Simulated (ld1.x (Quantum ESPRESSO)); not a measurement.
# Pseudopotential generation for Ac: TM, LDA (PW92)

Aim: build the potential from the settings below, then test how well it stands in for the atom: other configurations, scattering, ghost states and the plane-wave cutoff that it needs.

The numbers are computed with ld1.x (Quantum ESPRESSO) 7.5 (LDA (PW92), scalar-relativistic, spin-unpolarised reference atom).

## Step 1: The atom and the settings

Typed settings, in words:

```
element                 : actinium (Ac, Z = 89)
type                    : norm-conserving Troullier–Martins (Kleinman–Bylander form)
frozen core             : [Rn]
valence charge          : 3
reference configuration : 5f0 6d1 7s1.75 7p0.25
partial waves           : 7s (bound): rc 3.00 bohr; 7p (bound): rc 3.85 bohr; 6d (bound): rc 3.25 bohr; 5f (bound, empty): rc 1.55 bohr
local potential         : the f channel
core correction         : Bessel-smoothed model core, default radius (core density twice the valence density)
```

## Step 2: Generating the potential

Contents of Ac.in:

```
 &input
   title='Ac', zed=89., rel=1, dft='PW', iswitch=3,
   config='[Rn] 5f0 6d1 7s1.75 7p0.25',
   nld=4, rlderiv=4.20, eminld=-2.0, emaxld=5.0, deld=0.02
 /
 &inputp
   pseudotype=2, tm=.true., lloc=3,
   nlcc=.true., new_core_ps=.true.,
   file_pseudopw='Ac.UPF', file_wfcaegen='ae.wfc', file_wfcncgen='nc.wfc', file_beta='beta', file_chi='chi'
 /
4
7S  1  0   1.75   0.00  3.00  3.00  0.0
7P  2  1   0.25   0.00  3.85  3.85  0.0
6D  3  2   1.00   0.00  3.25  3.25  0.0
5F  4  3   0.00   0.00  1.55  1.55  0.0
 &test
   configts(1)='5f0 6d1 7s1.75 7p0.25'
 /
```

Launch:

```console
$ ld1.x < Ac.in > Ac.out
```

What the program wrote to Ac.out (without the banner and most projector matrices):

```text
     Program LD1 v.7.5
     --------------------------- All-electron run ----------------------------

     Ac
     scalar relativistic calculation

     atomic number is 89.00
     dft =PW   lsd =0 sic =0 latt =0  beta=0.20 tr2=1.0E-14
     Exchange-correlation= PW
                           (   1   4   0   0   0   0   0)
     mesh =1289 r(mesh) = 100.62127 a.u. xmin = -7.00 dx = 0.01250
     1 Ry =  13.60569312 eV, c = 137.03599908

     n l     nl                  e(Ry)          e(Ha)          e(eV)
     1 0     1S 1( 2.00)     -7867.6132     -3933.8066   -107044.3304
     2 0     2S 1( 2.00)     -1452.5310      -726.2655    -19762.6913
     2 1     2P 1( 6.00)     -1219.6671      -609.8335    -16594.4158
     3 0     3S 1( 2.00)      -362.2066      -181.1033     -4928.0714
     3 1     3P 1( 6.00)      -297.0338      -148.5169     -4041.3513
     4 0     4S 1( 2.00)       -89.9523       -44.9762     -1223.8639
     4 1     4P 1( 6.00)       -68.6422       -34.3211      -933.9247
     3 2     3D 1(10.00)      -237.6567      -118.8284     -3233.4848
     5 0     5S 1( 2.00)       -19.3460        -9.6730      -263.2157
     5 1     5P 1( 6.00)       -12.8953        -6.4476      -175.4493
     4 2     4D 1(10.00)       -46.2552       -23.1276      -629.3347
     6 0     6S 1( 2.00)        -3.0258        -1.5129       -41.1686
     5 2     5D 1(10.00)        -5.9184        -2.9592       -80.5238
     4 3     4F 1(14.00)       -22.1524       -11.0762      -301.3985
     6 1     6P 1( 6.00)        -1.5127        -0.7564       -20.5814
     5 3     5F 1( 0.00)        -0.0317        -0.0159        -0.4315
     6 2     6D 1( 1.00)        -0.1930        -0.0965        -2.6260
     7 0     7S 1( 1.75)        -0.3155        -0.1578        -4.2930
     7 1     7P 1( 0.25)        -0.1045        -0.0522        -1.4212

     final scf error:  8.1E-15 reached in  34 iterations

     Etot =  -51381.564513 Ry,  -25690.782257 Ha, -699081.798945 eV

     Ekin =   59686.382492 Ry,   29843.191246 Ha,  812074.603809 eV
     Encl = -129472.064487 Ry,  -64736.032243 Ha,-1761557.177410 eV
     Eh   =   19267.745995 Ry,    9633.872998 Ha,  262151.039182 eV
     Exc  =    -863.628513 Ry,    -431.814257 Ha,  -11750.264526 eV

     normalization and overlap integrals

     s(1S/1S) =  1.000000  <r> =   0.0143  <r2> =    0.0003  r(max) =   0.0086
     s(2S/2S) =  1.000000  <r> =   0.0602  <r2> =    0.0043  r(max) =   0.0510
     s(2P/2P) =  1.000000  <r> =   0.0556  <r2> =    0.0038  r(max) =   0.0428
     s(3S/3S) =  1.000000  <r> =   0.1553  <r2> =    0.0276  r(max) =   0.1439
     s(3P/3P) =  1.000000  <r> =   0.1588  <r2> =    0.0293  r(max) =   0.1457
     s(4S/4S) =  1.000000  <r> =   0.3378  <r2> =    0.1288  r(max) =   0.3203
     s(4P/4P) =  1.000000  <r> =   0.3628  <r2> =    0.1494  r(max) =   0.3409
     s(3D/3D) =  1.000000  <r> =   0.1443  <r2> =    0.0243  r(max) =   0.1193
     s(5S/5S) =  1.000000  <r> =   0.7135  <r2> =    0.5691  r(max) =   0.6696
     s(5P/5P) =  1.000000  <r> =   0.8046  <r2> =    0.7268  r(max) =   0.7493
     s(4D/4D) =  1.000000  <r> =   0.3776  <r2> =    0.1641  r(max) =   0.3452
     s(6S/6S) =  1.000000  <r> =   1.5962  <r2> =    2.8468  r(max) =   1.4533
     s(5D/5D) =  1.000000  <r> =   0.9611  <r2> =    1.0507  r(max) =   0.8597
     s(4F/4F) =  1.000000  <r> =   0.3788  <r2> =    0.1688  r(max) =   0.3009
     s(6P/6P) =  1.000000  <r> =   1.9737  <r2> =    4.3885  r(max) =   1.7531
     s(5F/5F) =  1.000002  <r> =   2.1423  <r2> =    6.6533  r(max) =   1.2666
     s(6D/6D) =  1.000000  <r> =   3.4992  <r2> =   14.5648  r(max) =   2.6482
     s(7S/7S) =  1.000000  <r> =   4.2810  <r2> =   20.6751  r(max) =   3.7112
     s(7P/7P) =  1.000000  <r> =   6.1941  <r2> =   43.7306  r(max) =   5.2011

     ------------------------ End of All-electron run ------------------------

     --------------------- Generating NC pseudopotential ---------------------

      Generating local pot.: lloc=3, matching radius rcloc =   1.5500

      Computing core charge for nlcc:

       r > 2.85 : true rho core
      Core charge pseudized with two Bessel functions
      Integrated core pseudo-charge :  10.35

      Wfc   7S  rcut= 2.963  Using Troullier-Martins method

      Wfc   7P  rcut= 3.805  Using Troullier-Martins method

      Wfc   6D  rcut= 3.275  Using Troullier-Martins method

     ------------------- End of pseudopotential generation -------------------

     [... the all-electron block is printed once more ...]


     Computing logarithmic derivative in   4.17926
     Computing logarithmic derivative in   4.17926
     Computing the partial wave expansion
     R is outside the sphere for l=    0 j= 0.00
     R is outside the sphere for l=    1 j= 0.00
     R is outside the sphere for l=    2 j= 0.00
       no projector for channel:   3

     ---------------------- Testing the pseudopotential ----------------------

     Ac
     scalar relativistic calculation

     atomic number is 89.00   valence charge is  3.00
     dft =PW   lsd =0 sic =0 latt =0  beta=0.20 tr2=1.0E-14
     mesh =1289 r(mesh) = 100.62127 xmin = -7.00 dx = 0.01250

     n l     nl             e AE (Ry)        e PS (Ry)    De AE-PS (Ry)
     4 3     5F   1( 0.00)       -0.03171       -0.03168       -0.00004
     3 2     6D   1( 1.00)       -0.19301       -0.19301        0.00000
     1 0     7S   1( 1.75)       -0.31553       -0.31553       -0.00000
     2 1     7P   1( 0.25)       -0.10445       -0.10445       -0.00000

     eps = 3.1E-17  iter =  4

     Etot =  -51381.564513 Ry,  -25690.782257 Ha, -699081.798945 eV
     Etotps =   -11.945561 Ry,      -5.972781 Ha,    -162.527640 eV

     Ekin =       1.375157 Ry,       0.687578 Ha,      18.709963 eV
     Encl =      -5.951742 Ry,      -2.975871 Ha,     -80.977573 eV
     Ehrt =       1.943709 Ry,       0.971855 Ha,      26.445509 eV
     Ecxc =     -10.669144 Ry,      -5.334572 Ha,    -145.161100 eV
     (Ecc =      -9.379061 Ry,      -4.689530 Ha,    -127.608622 eV)
     Epseu=       1.356459 Ry,       0.678229 Ha,      18.455562 eV

     ---------------------- End of pseudopotential test ----------------------
```

Run time: 3.5 s. Hardware: 1 thread of Intel Xeon 6975P-C, shared host. (Generation and the later configuration tests together.)

Partial waves on a coarse radial grid (AE all-electron, PS pseudo):

| r (bohr) | 7s AE | 7s PS | 5f AE | 5f PS |
| --- | --- | --- | --- | --- |
| 0.192 | -0.0459 | 0.0390 | -0.2891 | 0.0069 |
| 0.385 | 0.0129 | 0.0751 | -0.1772 | 0.0875 |
| 0.578 | 0.1767 | 0.1052 | 0.2086 | 0.2928 |
| 0.770 | 0.0443 | 0.1274 | 0.4999 | 0.5267 |
| 0.962 | -0.1481 | 0.1419 | 0.6556 | 0.6726 |
| 1.155 | -0.2601 | 0.1503 | 0.7153 | 0.7215 |
| 1.348 | -0.2709 | 0.1560 | 0.7183 | 0.7188 |
| 1.540 | -0.2076 | 0.1631 | 0.6913 | 0.6913 |
| 1.732 | -0.1029 | 0.1757 | 0.6498 | 0.6498 |
| 1.925 | 0.0181 | 0.1982 | 0.6024 | 0.6024 |
| 2.118 | 0.1378 | 0.2341 | 0.5543 | 0.5543 |
| 2.310 | 0.2456 | 0.2847 | 0.5082 | 0.5082 |
| 2.502 | 0.3373 | 0.3473 | 0.4652 | 0.4652 |
| 2.695 | 0.4119 | 0.4129 | 0.4257 | 0.4257 |
| 2.888 | 0.4694 | 0.4694 | 0.3899 | 0.3899 |
| 3.080 | 0.5108 | 0.5108 | 0.3580 | 0.3580 |
| 3.272 | 0.5385 | 0.5385 | 0.3293 | 0.3293 |
| 3.465 | 0.5545 | 0.5545 | 0.3036 | 0.3036 |
| 3.658 | 0.5606 | 0.5606 | 0.2805 | 0.2805 |
| 3.850 | 0.5587 | 0.5587 | 0.2598 | 0.2598 |
| 4.043 | 0.5501 | 0.5501 | 0.2411 | 0.2411 |
| 4.235 | 0.5365 | 0.5365 | 0.2242 | 0.2242 |
| 4.428 | 0.5189 | 0.5189 | 0.2089 | 0.2089 |
| 4.620 | 0.4984 | 0.4984 | 0.1950 | 0.1950 |
| 4.812 | 0.4759 | 0.4759 | 0.1823 | 0.1823 |
| 5.005 | 0.4519 | 0.4519 | 0.1705 | 0.1705 |

(Part 1 of 2 ends here.)
